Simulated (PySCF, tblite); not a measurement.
# C3H6BFO2: geometry, infrared bands and NMR shifts

Wanted: the infrared bands and NMR shifts of C3H6BFO2 (`OB(F)OC1CC1`), by calculation.

The runs use tblite 0.8.0 and PySCF 2.14.0, with density-fitted response routines of our own; the level of theory stands in each step. All values are computed, except where a source is named. Atoms are numbered from 0 throughout.

### 1 The molecule as given

13 atoms, charge 0, multiplicity 1; geometry from: force field or distance geometry start.

Bonds of the start (Å): O0–B1 1.46, B1–F2 1.48, B1–O3 1.44, O3–C4 1.37, C4–C5 1.52, C5–C6 1.54, C6–C4 1.50, O0–H7 1.00, C4–H8 1.12, C5–H9 1.09, C5–H10 1.12, C6–H11 1.08, C6–H12 1.11.

### 2 Relaxing the molecule with GFN2-xTB

Job settings and geometry (Å):

```
{"job": {"kind": "relax", "xc": "GFN2-xTB", "basis": "xTB"}, "charge": 0, "multiplicity": 1}
O      2.588400    -0.403000    -0.559800
B      1.865900    -0.492000     0.705700
F      2.629900    -0.481000     1.975400
O      0.532700     0.052300     0.762000
C     -0.320200    -0.376100    -0.217000
C     -1.731500    -0.644900     0.267000
C     -1.437000     0.496100    -0.718200
H      3.443400     0.104700    -0.421600
H      0.134300    -1.089100    -0.956000
H     -2.325600    -1.475900    -0.124900
H     -1.948800    -0.331200     1.323600
H     -1.674000     1.463700    -0.293800
H     -1.761900     0.315700    -1.760100
```

Run with:

```bash
$ OMP_NUM_THREADS=1 python probes_run.py task.json out
```

One launch serves the whole session: the jobs run in the order shown.

The log of the run:

```text
step      E/eV     max force
  0    -643.26406    4.037
  1    -643.92050    2.455
  2    -644.27876    1.982
  3    -644.34028    0.791
  4    -644.39041    0.560
  5    -644.44109    0.813
  6    -644.47500    0.626
  7    -644.51024    0.623
  8    -644.54747    0.622
  9    -644.58905    0.824
 10    -644.62264    0.571
 11    -644.63887    0.339
 12    -644.64913    0.362
 13    -644.65961    0.534
 14    -644.66985    0.518
 15    -644.67892    0.291
 16    -644.68767    0.192
 17    -644.69141    0.251
 18    -644.69779    0.245
 19    -644.70277    0.195
 20    -644.70895    0.232
 21    -644.71509    0.311
 22    -644.72168    0.300
 23    -644.72842    0.257
 24    -644.73513    0.269
 25    -644.73981    0.215
 26    -644.74366    0.171
 27    -644.74742    0.132
 28    -644.74991    0.118
 29    -644.75119    0.097
 30    -644.75203    0.077
 31    -644.75285    0.068
 32    -644.75345    0.062
 33    -644.75383    0.045
 34    -644.75408    0.048
 35    -644.75438    0.049
 36    -644.75463    0.038
 37    -644.75483    0.029
 38    -644.75495    0.023
 39    -644.75506    0.026
 40    -644.75516    0.025
 41    -644.75525    0.022
 42    -644.75530    0.019
 43    -644.75534    0.019
 44    -644.75540    0.023
 45    -644.75550    0.032
 46    -644.75567    0.047
 47    -644.75589    0.059
 48    -644.75610    0.045
 49    -644.75624    0.027
 50    -644.75635    0.026
 51    -644.75644    0.034
 52    -644.75654    0.032
 53    -644.75663    0.025
 54    -644.75670    0.021
 55    -644.75677    0.025
 56    -644.75683    0.030
 57    -644.75690    0.027
 58    -644.75697    0.020
 59    -644.75703    0.021
 60    -644.75710    0.031
 61    -644.75719    0.037
 62    -644.75732    0.040
 63    -644.75745    0.039
 64    -644.75755    0.023
 65    -644.75761    0.020
 66    -644.75767    0.025
 67    -644.75778    0.032
 68    -644.75798    0.048
 69    -644.75829    0.056
 70    -644.75866    0.050
 71    -644.75907    0.059
 72    -644.75958    0.063
 73    -644.76022    0.088
 74    -644.76096    0.083
 75    -644.76088    0.258
 76    -644.76211    0.109
 77    -644.76266    0.051
 78    -644.76384    0.054
 79    -644.76447    0.144
 80    -644.76517    0.060
 81    -644.76548    0.025
 82    -644.76558    0.023
 83    -644.76561    0.022
 84    -644.76567    0.016
 85    -644.76572    0.020
 86    -644.76575    0.023
 87    -644.76579    0.016
 88    -644.76581    0.011
 89    -644.76582    0.009
```

The steps of the relaxation: (not every step is listed)

| step | energy from step 0 (eV) | largest force (eV/Å) |
| --- | --- | --- |
| 0 | 0.0000 | 4.0374 |
| 1 | -0.6564 | 2.4555 |
| 2 | -1.0147 | 1.9819 |
| 3 | -1.0762 | 0.7909 |
| 4 | -1.1264 | 0.5601 |
| 5 | -1.1770 | 0.8125 |
| 6 | -1.2109 | 0.6259 |
| 7 | -1.2462 | 0.6228 |
| 8 | -1.2834 | 0.6221 |
| 15 | -1.4149 | 0.2911 |
| 22 | -1.4576 | 0.3000 |
| 29 | -1.4871 | 0.0970 |
| 36 | -1.4906 | 0.0378 |
| 43 | -1.4913 | 0.0188 |
| 50 | -1.4923 | 0.0261 |
| 57 | -1.4928 | 0.0267 |
| 64 | -1.4935 | 0.0233 |
| 71 | -1.4950 | 0.0591 |
| 78 | -1.4998 | 0.0544 |
| 84 | -1.5016 | 0.0157 |
| 85 | -1.5017 | 0.0203 |
| 86 | -1.5017 | 0.0231 |
| 87 | -1.5017 | 0.0157 |
| 88 | -1.5018 | 0.0110 |
| 89 | -1.5018 | 0.0093 |

Distances of close pairs at the start and the end, largest changes first:

| bond | before (Å) | after (Å) | change (Å) |
| --- | --- | --- | --- |
| B1–F2 | 1.482 | 1.345 | -0.137 |
| O0–B1 | 1.460 | 1.349 | -0.111 |
| B1–O3 | 1.441 | 1.331 | -0.110 |
| O0–H7 | 1.004 | 0.957 | -0.047 |
| C5–H10 | 1.123 | 1.078 | -0.045 |
| C4–H8 | 1.123 | 1.083 | -0.040 |
| C5–C6 | 1.536 | 1.501 | -0.034 |
| O3–C4 | 1.367 | 1.402 | +0.034 |

The final coordinates are the input of the step that follows.

### 3 Harmonic vibrations with GFN2-xTB

Job settings and geometry (Å):

```
{"job": {"kind": "ir", "xc": "GFN2-xTB", "basis": "xTB"}, "charge": 0, "multiplicity": 1}
O      2.521389    -0.730697    -0.358398
B      1.871044    -0.105739     0.644232
F      2.579848     0.369374     1.683977
O      0.555910     0.089264     0.702045
C     -0.342470    -0.339754    -0.284418
C     -1.703231    -0.767412     0.171150
C     -1.527624     0.534086    -0.556673
H      3.470277    -0.790072    -0.250921
H      0.134827    -0.861835    -1.104977
H     -2.176224    -1.591638    -0.339049
H     -1.901409    -0.722921     1.229887
H     -1.609183     1.441855     0.019216
H     -1.877541     0.614726    -1.573801
```

The log of the run:

```text
mode    cm-1     km/mol
  1      32.7      0.89
  2     117.1      0.70
  3     133.6      0.81
  4     304.5     12.47
  5     405.1      4.48
  6     414.6     15.69
  7     468.7      9.84
  8     502.6     30.34
  9     566.6    269.21
 10     775.0     15.64
 11     803.9      4.09
 12     853.1      0.06
 13     903.4     46.75
 14     949.1    110.81
 15     978.6     18.54
 16    1027.9      3.40
 17    1063.8      1.22
 18    1081.2      0.91
 19    1082.0      0.13
 20    1148.6      0.00
 21    1155.5      0.70
 22    1237.0    516.45
 23    1252.6     52.25
 24    1348.5      8.04
 25    1392.4    805.39
 26    1412.7      0.85
 27    1469.0     17.09
 28    3026.9     23.31
 29    3095.8     19.75
 30    3096.7     11.69
 31    3113.6      2.46
 32    3128.9     33.58
 33    3642.5     48.32
```

Which atoms move in the most intense modes:

| cm⁻¹ | km/mol | atoms |
| --- | --- | --- |
| 567 | 269.2 | B1 59 %, H7 20 %, O0 13 % |
| 903 | 46.8 | F2 19 %, O0 19 %, H7 15 %, O3 14 % |
| 949 | 110.8 | H7 59 %, O3 13 % |
| 1237 | 516.5 | B1 64 %, O0 12 % |
| 1253 | 52.2 | H8 58 % |
| 1392 | 805.4 | B1 59 %, O3 27 % |
| 3129 | 33.6 | H10 35 %, H11 31 %, H9 12 %, H12 11 % |
| 3642 | 48.3 | H7 94 % |

### 4 Shielding tensors: PBE0/pcSseg-1

Same as in step 3 but for these lines:

```diff
@@ -1,2 +1,2 @@
-{"job": {"kind": "ir", "xc": "GFN2-xTB", "basis": "xTB"}, "charge": 0, "multiplicity": 1}
+{"job": {"kind": "nmr", "xc": "PBE0", "basis": "pcSseg-1"}, "charge": 0, "multiplicity": 1}
 O      2.521389    -0.730697    -0.358398
```

With the program's defaults for keys left out, this is: GIAO PBE0/pcSseg-1 NMR shielding, non-relativistic, gas phase.

The log of the run:

```text
coarse grid: 11328 points
cycle   1  E = -392.5359082676  dE =  1.151e+00  |g| = 8.859e-01  |ddm| = 3.120e+00
cycle   2  E = -392.4520563534  dE =  8.385e-02  |g| = 1.152e+00  |ddm| = 1.069e+00
cycle   3  E = -392.6710287524  dE = -2.190e-01  |g| = 6.227e-02  |ddm| = 6.174e-01
cycle   4  E = -392.6715145062  dE = -4.858e-04  |g| = 3.829e-02  |ddm| = 5.464e-02
cycle   5  E = -392.6717590204  dE = -2.445e-04  |g| = 7.671e-03  |ddm| = 2.524e-02
cycle   6  E = -392.6717682558  dE = -9.235e-06  |g| = 2.426e-03  |ddm| = 5.923e-03
final grid: 111088 points
cycle   7  E = -392.7365735571  dE = -4.282e-05  |g| = 1.143e-02  |ddm| = 2.443e-02
cycle   8  E = -392.7365461513  dE =  2.741e-05  |g| = 1.716e-02  |ddm| = 1.529e-02
cycle   9  E = -392.7365958315  dE = -4.968e-05  |g| = 9.046e-04  |ddm| = 9.453e-03
cycle  10  E = -392.7365959957  dE = -1.642e-07  |g| = 2.742e-04  |ddm| = 8.440e-04
cycle  11  E = -392.7365960099  dE = -1.413e-08  |g| = 7.252e-05  |ddm| = 2.160e-04
cycle  12  E = -392.7365960107  dE = -8.371e-10  |g| = 2.534e-05  |ddm| = 5.355e-05
converged SCF energy = -392.7365960107

GIAO shielding tensors (ppm)
atom      isotropic    diamagn.    paramagn.     s11        s22        s33       span
  0 O      255.686     387.619    -131.933    186.891    286.272    293.895    107.004
  1 B       85.019     196.694    -111.675     70.243     82.409    102.406     32.163
  2 F      303.386     468.367    -164.981    197.133    354.505    358.521    161.389
  3 O      237.041     394.426    -157.384    169.417    270.445    271.263    101.846
  4 C      135.780     242.474    -106.694     86.913    111.782    208.645    121.732
  5 C      178.928     253.596     -74.667    148.383    174.607    213.795     65.412
  6 C      178.908     252.125     -73.217    148.367    174.583    213.773     65.407
  7 H       28.128      29.017      -0.889     21.581     23.231     39.573     17.992
  8 H       27.644      30.777      -3.134     20.770     29.311     32.851     12.081
  9 H       31.180      30.320       0.860     25.634     26.849     41.058     15.424
 10 H       30.948      30.661       0.287     25.884     28.089     38.873     12.989
 11 H       30.950      30.631       0.319     25.896     28.087     38.868     12.972
 12 H       31.182      30.336       0.847     25.644     26.846     41.058     15.413
```

Run time: 26 s. Hardware: 1 thread of Arm Neoverse N1, shared host; peak memory 0.7 GiB.

The references, computed at this level on geometries of the same kind, shield at (ppm): ¹H TMS 31.72, ¹³C TMS 186.9, ¹⁹F CFCl3 170.9, ¹⁷O H2O 336.1, ¹¹B BF3·OEt2 100.1. Their shielding less the atom's gives the shift. The references are single molecules in the gas phase, so shifts against H2O, NH3, PH3, H3PO4 or CFCl3 are not on the usual liquid scales and can be off by tens of ppm. Atoms listed in one row are averaged.

| atoms | environment | σ (ppm) | δ (ppm) | δ scaled to CDCl3 |
| --- | --- | --- | --- | --- |
| C4 | three-membered-ring carbon | 135.8 | 51.1 | 48.0 |
| C5, C6 | three-membered-ring carbon | 178.9 | 8.0 | 5.9 |
| H8 | hydrogen on a three-membered-ring carbon | 27.64 | 4.07 | 3.95 |
| H7 | hydrogen on an oxygen bonded to B | 28.13 | 3.59 | – |
| H10, H11 | hydrogen on a three-membered-ring carbon | 30.95 | 0.77 | 0.83 |
| H9, H12 | hydrogen on a three-membered-ring carbon | 31.18 | 0.54 | 0.61 |
| O3 | oxygen bonded to C, B | 237.0 | 99.0 | – |
| O0 | oxygen bonded to B, H | 255.7 | 80.4 | – |
| B1 | boron bonded to F, 2 O | 85.0 | 15.0 | – |
| F2 | fluorine bonded to B | 303.4 | -132.4 | – |

The scaled column applies a straight-line fit of computed shieldings to shifts measured in CDCl3, and one for carbons that bear F (root-mean-square error 0.16 ppm for H, 1.9 ppm for C).

The run also stored atomic charges by several schemes (e):

| atoms | Mulliken | IAO | Hirshfeld | ESP fit |
| --- | --- | --- | --- | --- |
| O0 | -0.43 | -0.57 | -0.26 | -0.73 |
| B1 | 0.66 | 0.72 | 0.31 | 0.80 |
| F2 | -0.32 | -0.36 | -0.18 | -0.35 |
| O3 | -0.45 | -0.40 | -0.17 | -0.39 |
| C4 | 0.05 | 0.07 | 0.04 | 0.12 |
| C5, C6 | -0.22 | -0.31 | -0.09 | -0.32 |

Mayer bond orders: O0–B1 1.19, B1–F2 1.07, B1–O3 1.20, O3–C4 0.87, C4–C5 0.96, C5–C6 0.96, C6–C4 0.96.

Ring of atoms C4, C5, C6: NICS(0) -40.0, NICS(1) -8.1, NICS(1)zz -20.2 ppm (means of both faces; NICS(1) differs between them: -9.4 and -6.9).

The two faces differ (NICS(1)zz -23.8 and -16.6 ppm).

In rings of three or four atoms NICS is ruled by the nearby σ bonds, so it says little on aromaticity.

### 5 Outcome

```
                                                               quantity                       value
                              strongest single infrared mode (GFN2-xTB)       1392 cm⁻¹, 805 km/mol
                                           zero-point energy (GFN2-xTB)               60.0 kcal/mol
¹³C shifts against TMS (PBE0/pcSseg-1, means over atoms taken as alike)               51.1, 8.0 ppm
 ¹H shifts against TMS (PBE0/pcSseg-1, means over atoms taken as alike)  4.07, 3.59, 0.77, 0.54 ppm
                                 ¹⁷O shifts against H2O (PBE0/pcSseg-1)              99.0, 80.4 ppm
                            ¹¹B shifts against BF3·OEt2 (PBE0/pcSseg-1)                    15.0 ppm
                               ¹⁹F shifts against CFCl3 (PBE0/pcSseg-1)                  -132.4 ppm
```

**Reading.** Over 89 steps the energy fell by 1.502 eV; of the close pairs, B1–F2 changed most, 1.482 to 1.345 Å. No mode is imaginary among the 33: a minimum at this level. The strongest single mode, at 1392 cm⁻¹, moves mainly B1. GFN2-xTB is a fitted tight-binding method: band positions and strengths are rough. Its intensities can rank the bands wrongly. At PBE0/pcSseg-1: The widest tensor belongs to F2: span 161 ppm, with a paramagnetic part of -165 ppm.
